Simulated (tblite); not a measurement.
# GFN1-xTB run of C3H4O2 (SMILES O=CCC=O)

What is the electronic atomisation energy of C3H4O2 at GFN1-xTB? Input form: a Python script.

The calculation is run with tblite 0.8.0.

9 further runs of the same task are left out: 9 set aside as unsound or not needed.

**1. Starting point**

The species is C3H4O2 (9 atoms), meant as a singlet with charge 0. As SMILES, `O=CCC=O`. The shape was relaxed beforehand at GFN1-xTB. This is one conformer, not always the lowest.

Bond lengths: O1–C2 1.193 Å, C2–C3 1.512 Å, C3–C4 1.512 Å, C4–O5 1.193 Å, C2–H6 1.110 Å, C3–H7 1.091 Å, C3–H8 1.093 Å, C4–H9 1.110 Å. Some angles: O1–C2–C3 123.4°, C2–C3–C4 112.0°, C3–C4–O5 123.4°, O1–C2–H6 122.9°, C3–C2–H6 113.7°, C2–C3–H7 110.7°, C2–C3–H8 106.9°, C4–C3–H7 110.7°, C4–C3–H8 106.9°, C3–C4–H9 113.7°.

**2. Vibrational wavenumbers at GFN1-xTB**

The input, geom.xyz:

```xyz
9

O      0.840237     1.993262    -0.763741
C      0.419547     1.213966     0.035696
C     -0.453952     0.035713    -0.330297
C      0.061049    -1.256620     0.261239
O      0.223471    -2.252087    -0.375981
H      0.630886     1.293039     1.122788
H     -0.555200    -0.048559    -1.413528
H     -1.436197     0.218838     0.113804
H      0.270150    -1.197552     1.350029
```

The input, calc.py:

```python
# GFN1-xTB harmonic vibrations
import json
import numpy as np
from tblite.interface import Calculator
from tblite.interface import symbols_to_numbers
from ase.data import atomic_masses

symbols = list(map(str, np.loadtxt("geom.xyz", skiprows=2, usecols=0, dtype=str, ndmin=1)))
numbers = np.array(symbols_to_numbers(symbols))
positions = np.loadtxt("geom.xyz", skiprows=2, usecols=(1, 2, 3), ndmin=2) / 0.5291772

xtb = Calculator("GFN1-xTB", numbers, positions, charge=0, uhf=0)
xtb.set("verbosity", 0)
xtb.set("accuracy", 0.01)
sp = xtb.singlepoint()
h = 0.005  # bohr
n = positions.size
H, D = np.zeros((n, n)), np.zeros((n, 3))
for a in range(n):
    g, d = [], []
    for sign in (1, -1):
        x = positions.ravel().copy()
        x[a] += sign * h
        xtb.update(x.reshape(-1, 3))
        y = xtb.singlepoint()
        g.append(y.get('gradient').ravel())
        d.append(y.get('dipole'))
    H[a], D[a] = (g[0] - g[1]) / (2 * h), (d[0] - d[1]) / (2 * h)
mass = np.repeat(atomic_masses[numbers], 3)
H = (H + H.T) / 2 / np.sqrt(np.outer(mass, mass))
# project out translations and rotations
com = positions - atomic_masses[numbers] @ positions / atomic_masses[numbers].sum()
T = [np.tile(v, len(numbers)) for v in np.eye(3)] + [np.cross(com, v).ravel() for v in np.eye(3)]
U, sv, _ = np.linalg.svd((np.array(T) * np.sqrt(mass)).T)
Q = U[:, (sv > 1e-3 * sv.max()).sum():]
w, V = np.linalg.eigh(Q.T @ H @ Q)
freq = np.sign(w) * np.sqrt(np.abs(w)) * 5140.487
inten = (((Q @ V).T / np.sqrt(mass)) @ D) ** 2
inten = inten.sum(axis=1) * 974.88
print(f"E = {sp.get('energy'):.8f} Eh, max gradient {np.abs(sp.get('gradient')).max():.2e} Eh/bohr")
print("mode   frequency/cm^-1   IR/(km/mol)")
for i, (v, s) in enumerate(zip(freq, inten), 1):
    print(f"{i:4d} {v:14.2f} {s:14.3f}")
zpe = freq[freq > 0].sum() / 2 / 219474.63
print(f"imaginary modes: {(freq < -10).sum()}, zero-point energy {zpe:.6f} Eh = {zpe * 2625.4996:.4f} kJ/mol")
out = {k: np.asarray(sp.get(k)).tolist() for k in ("energy", "gradient", "charges", "dipole", "orbital-energies", "orbital-occupations")}
out.update(symbols=symbols, positions=(positions * 0.529177210903).tolist(), frequencies=freq.tolist(), intensities=inten.tolist(), zpe=zpe)
json.dump(out, open("results.json", "w"))
```

Run with:

```console
$ python calc.py
```

What it wrote:

```text
E = -17.84324327 Eh, max gradient 2.02e-05 Eh/bohr
mode   frequency/cm^-1   IR/(km/mol)
   1          56.08         21.116
   2         102.36          2.337
   3         273.38         15.617
   4         449.23         12.699
   5         541.68         41.388
   6         739.25          5.289
   7         824.82         22.692
   8         993.62         49.715
   9        1018.83         35.982
  10        1092.33         77.639
  11        1098.34        132.141
  12        1220.39         36.054
  13        1387.67         30.511
  14        1402.38         40.440
  15        1406.80         29.137
  16        1819.92        619.421
  17        1852.12        178.343
  18        2834.40          3.331
  19        2839.10        162.739
  20        3006.15          1.447
  21        3062.43          0.686
imaginary modes: 0, zero-point energy 0.063837 Eh = 167.6044 kJ/mol
```

Wall time 0.87 s (1 thread of Intel Xeon at 2.50GHz (Skylake/Cascade Lake), shared host).

**3. The C atom: the energy at GFN1-xTB**

The input, geom.xyz:

```xyz
1
start geometry
C      0.000000     0.000000     0.000000
```

The input, run.py:

```python
import json
import numpy as np
from tblite.interface import Calculator
from tblite.interface import symbols_to_numbers

symbols = list(map(str, np.loadtxt("geom.xyz", skiprows=2, usecols=0, dtype=str, ndmin=1)))
numbers = np.array(symbols_to_numbers(symbols))
positions = np.loadtxt("geom.xyz", skiprows=2, usecols=(1, 2, 3), ndmin=2) / 0.5291772

xtb = Calculator("GFN1-xTB", numbers, positions, charge=0, uhf=2)
xtb.set("verbosity", 0)
xtb.set("accuracy", 0.1)
xtb.add("spin-polarization", 1.0)
wfn = xtb.singlepoint()

print(f"E(total): {wfn.get('energy') * 27.211386:.8f} eV")
eps = np.atleast_2d(wfn.get("orbital-energies")) * 27.211386
occ = np.atleast_2d(wfn.get("orbital-occupations"))
filled = occ.sum(axis=0) if eps.shape[0] == 1 else occ[0]
homo = np.nonzero(filled > 0.5)[0].max()
print(f"HOMO {eps[0, homo]:.4f} eV")
if homo + 1 < eps.shape[1]:
    print(f"LUMO {eps[0, homo + 1]:.4f} eV, gap {eps[0, homo + 1] - eps[0, homo]:.4f} eV")
mu = wfn.get("dipole") * 2.541746
print(f"|mu|: {np.linalg.norm(mu):.4f} D, components " + " ".join(f"{c:.4f}" for c in mu))
q = wfn.get("charges")
print("Charges:", " ".join(f"{s}{i + 1}={c:+.4f}" for i, (s, c) in enumerate(zip(symbols, q))))
out = {k: np.asarray(wfn.get(k)).tolist() for k in ("energy", "gradient", "charges", "dipole", "orbital-energies", "orbital-occupations")}
out.update(symbols=symbols, positions=(positions * 0.529177210903).tolist())
json.dump(out, open("results.json", "w"))
```

Run with:

```console
$ python run.py
```

What it wrote:

```text
E(total): -48.56339345 eV
HOMO -11.2868 eV
|mu|: 0.0000 D, components 0.0000 0.0000 0.0000
Charges: C1=+0.0000
```

It took 0.43 s on 1 thread of Intel Xeon at 2.50GHz (Skylake/Cascade Lake), shared host.

**4. The H atom: a single-point energy at GFN1-xTB**

The input, start.xyz:

```xyz
1
start geometry
H      0.000000     0.000000     0.000000
```

The input, calc.py:

```python
"""GFN1-xTB single point"""
import json
import numpy as np
from tblite.interface import Calculator
from tblite.interface import symbols_to_numbers

symbols = list(map(str, np.loadtxt("start.xyz", skiprows=2, usecols=0, dtype=str, ndmin=1)))
numbers = np.array(symbols_to_numbers(symbols))
positions = np.loadtxt("start.xyz", skiprows=2, usecols=(1, 2, 3), ndmin=2) / 0.5291772

tb = Calculator("GFN1-xTB", numbers, positions, charge=0, uhf=1)
tb.set("accuracy", 0.1)
tb.add("spin-polarization", 1.0)
sp = tb.singlepoint()

print(f"Total energy: {sp.get('energy'):.8f} Eh")
eps = np.atleast_2d(sp.get("orbital-energies")) * 27.211386
occ = np.atleast_2d(sp.get("orbital-occupations"))
filled = occ.sum(axis=0) if eps.shape[0] == 1 else occ[0]
homo = np.nonzero(filled > 0.5)[0].max()
print("  MO   occupation   energy/eV")
for i in range(max(0, homo - 4), min(eps.shape[1], homo + 5)):
    print(f"{i + 1:4d} {filled[i]:10.4f} {eps[0, i]:12.4f}")
mu = sp.get("dipole") * 2.541746
print(f"dipole: {np.linalg.norm(mu):.4f} D, components " + " ".join(f"{c:.4f}" for c in mu))
q = sp.get("charges")
print("Charges:", " ".join(f"{s}{i + 1}={c:+.4f}" for i, (s, c) in enumerate(zip(symbols, q))))
out = {k: np.asarray(sp.get(k)).tolist() for k in ("energy", "gradient", "charges", "dipole", "orbital-energies", "orbital-occupations")}
out.update(symbols=symbols, positions=(positions * 0.529177210903).tolist())
json.dump(out, open("results.json", "w"))
```

Run the same way, it converges to -0.43724 Eh (log not shown).

**5. The O atom: a single-point energy at GFN1-xTB**

The input, start.xyz:

```xyz
1

O      0.000000     0.000000     0.000000
```

The input, run.py:

```python
import json
import numpy as np
from tblite.interface import Calculator
from tblite.interface import symbols_to_numbers

symbols = list(map(str, np.loadtxt("start.xyz", skiprows=2, usecols=0, dtype=str, ndmin=1)))
numbers = np.array(symbols_to_numbers(symbols))
positions = np.loadtxt("start.xyz", skiprows=2, usecols=(1, 2, 3), ndmin=2) / 0.52917721

xtb = Calculator("GFN1-xTB", numbers, positions, charge=0, uhf=2)
xtb.set("accuracy", 0.1)
xtb.add("spin-polarization", 1.0)
result = xtb.singlepoint()

print(f"E(total): {result.get('energy') * 627.5095:.8f} kcal/mol")
eps = np.atleast_2d(result.get("orbital-energies")) * 27.211386
occ = np.atleast_2d(result.get("orbital-occupations"))
filled = occ.sum(axis=0) if eps.shape[0] == 1 else occ[0]
homo = np.nonzero(filled > 0.5)[0].max()
print("  MO   occupation   energy/eV")
for i in range(max(0, homo - 4), min(eps.shape[1], homo + 5)):
    print(f"{i + 1:4d} {filled[i]:10.4f} {eps[0, i]:12.4f}")
mu = result.get("dipole") * 2.541746
print(f"dipole: {np.linalg.norm(mu):.4f} D, components " + " ".join(f"{c:.4f}" for c in mu))
q = result.get("charges")
print("Charges:", " ".join(f"{s}{i + 1}={c:+.4f}" for i, (s, c) in enumerate(zip(symbols, q))))
out = {k: np.asarray(result.get(k)).tolist() for k in ("energy", "gradient", "charges", "dipole", "orbital-energies", "orbital-occupations")}
out.update(symbols=symbols, positions=(positions * 0.529177210903).tolist())
json.dump(out, open("results.json", "w"))
```

Run with:

```console
$ python run.py
```

What it wrote:

```text
------------------------------------------------------------
  cycle        total energy    energy error   density error
------------------------------------------------------------
      1     -4.406538196070  -4.4065382E+00   1.0000000E+00
      2     -4.406538196070   0.0000000E+00   6.0000000E-01
      3     -4.406538196070   0.0000000E+00   3.5996400E-05
      4     -4.406538196070   0.0000000E+00   1.1191048E-13
------------------------------------------------------------

 total:                                   0.001 sec
E(total): -2765.14458015 kcal/mol
  MO   occupation   energy/eV
   1     1.0000     -25.0059
   2     1.0000     -19.4022
   3     1.0000     -19.4022
   4     1.0000     -19.4022
dipole: 0.0000 D, components 0.0000 0.0000 0.0000
Charges: O1=+0.0000
```

Run time: 0.33 s. Hardware: 1 thread of Intel Xeon at 2.50GHz (Skylake/Cascade Lake), shared host.

**6. Summary of results**

At GFN1-xTB:

| quantity | value |
| --- | --- |
| molecule: total energy | -17.84324 Eh |
| molecule: dipole moment | 4.40 D |
| molecule: HOMO energy | -12.83 eV |
| molecule: LUMO energy | -8.71 eV |
| molecule: HOMO–LUMO gap | 4.12 eV |
| molecule: largest force on an atom | 0.001 eV/Å |
| molecule: lowest harmonic wavenumber | 56 cm⁻¹ |
| molecule: highest harmonic wavenumber | 3062 cm⁻¹ |
| molecule: zero-point energy | 167.6 kJ/mol |
| C atom: total energy | -1.78467 Eh |
| C atom: dipole moment | 0.00 D |
| C atom: HOMO energy (as the program lists it) | -11.29 eV |
| C atom: largest force on an atom | 0.000 eV/Å |
| H atom: total energy | -0.43724 Eh |
| H atom: dipole moment | 0.00 D |
| H atom: HOMO energy (as the program lists it) | -12.87 eV |
| H atom: largest force on an atom | 0.000 eV/Å |
| O atom: total energy | -4.40654 Eh |
| O atom: dipole moment | 0.00 D |
| O atom: HOMO energy (as the program lists it) | -19.40 eV |
| O atom: largest force on an atom | 0.000 eV/Å |
| electronic atomisation energy | 52.441 eV |

In words: Taking the molecule apart into free atoms costs 52.44 eV (1209 kcal/mol), before zero-point energy and without spin-orbit coupling. Tight-binding and semi-empirical models aren't fitted to free atoms, so this value can be far from the true one. All 21 modes (molecule) are real, so the shape is a minimum at this level.
